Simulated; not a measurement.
# TaBr4: the cost of one run

Program: an electronic-structure code. Level of theory: DFT PBE, scalar-relativistic, plane waves, PAW. These are calculated values, not measurements.

**1. The structure to begin with**

Symmetry: I-43m, No. 217, cubic system. The conventional cell has a = 7.172 Å, b = 7.172 Å, c = 7.172 Å, α = 90.00°, β = 90.00°, γ = 90.00°. Around Ta (site symmetry -43m) lie 4 Br at 2.13 Å. Br (site symmetry 3m) has 1 Ta at 2.13 Å as nearest neighbours.

As a file:

```cif
data_structure
_symmetry_space_group_name_H-M 'I-43m'
_symmetry_Int_Tables_number 217
_cell_length_a 7.1722
_cell_length_b 7.1722
_cell_length_c 7.1722
_cell_angle_alpha 90.000
_cell_angle_beta 90.000
_cell_angle_gamma 90.000
_cell_volume 368.93
loop_
_atom_site_label
_atom_site_type_symbol
_atom_site_symmetry_multiplicity
_atom_site_Wyckoff_symbol
_atom_site_fract_x
_atom_site_fract_y
_atom_site_fract_z
_atom_site_occupancy
Ta1 Ta 2 a 0.00000 0.00000 0.00000 1
Br1 Br 8 c 0.32875 0.67125 0.32875 1
```

A structure generator made this guess: species swapped into a database cell of SiF4 (I-43m, No. 217), with Ta on the Si sites and Br on the F sites. Lengths come from tabulated atomic sizes and are only a guess.

**2. Probe: one point on a coarse mesh**

Contents of input.yaml:

```yaml
crystal:
  lattice:
    - [-3.58607594, 3.58607594, 3.58607594]
    - [3.58607594, -3.58607594, 3.58607594]
    - [3.58607594, 3.58607594, -3.58607594]
  atoms:
    - { symbol: Ta, position: [0.0, 0.0, 0.0] }
    - { symbol: Br, position: [0.0, 0.65750057, 0.0] }
    - { symbol: Br, position: [0.34249943, 0.34249943, 0.34249943] }
    - { symbol: Br, position: [0.0, 0.0, 0.65750057] }
    - { symbol: Br, position: [0.65750057, 0.0, 0.0] }
basis:
  ecutwfc: 420
kpoints:
  mp_grid: { grid: [4, 4, 4] }
hamiltonian:
  xc: pbe
scf:
  occupations: { method: gaussian, width: 0.1 }
  lower_state_search: "off"
output:
  forces: true
  stress: true
  eigenvalues: true
```

Launch:

```
$ dft run input.yaml --threads 1 --pin off --max-ram 2560MiB --backend cpu --events-out ev --progress --plain --runs-dir out
```

Q: Estimate wall time and peak memory on 1 thread of Arm Neoverse V1, shared host.

About 3.9 s, with a peak of 0.36 GiB.
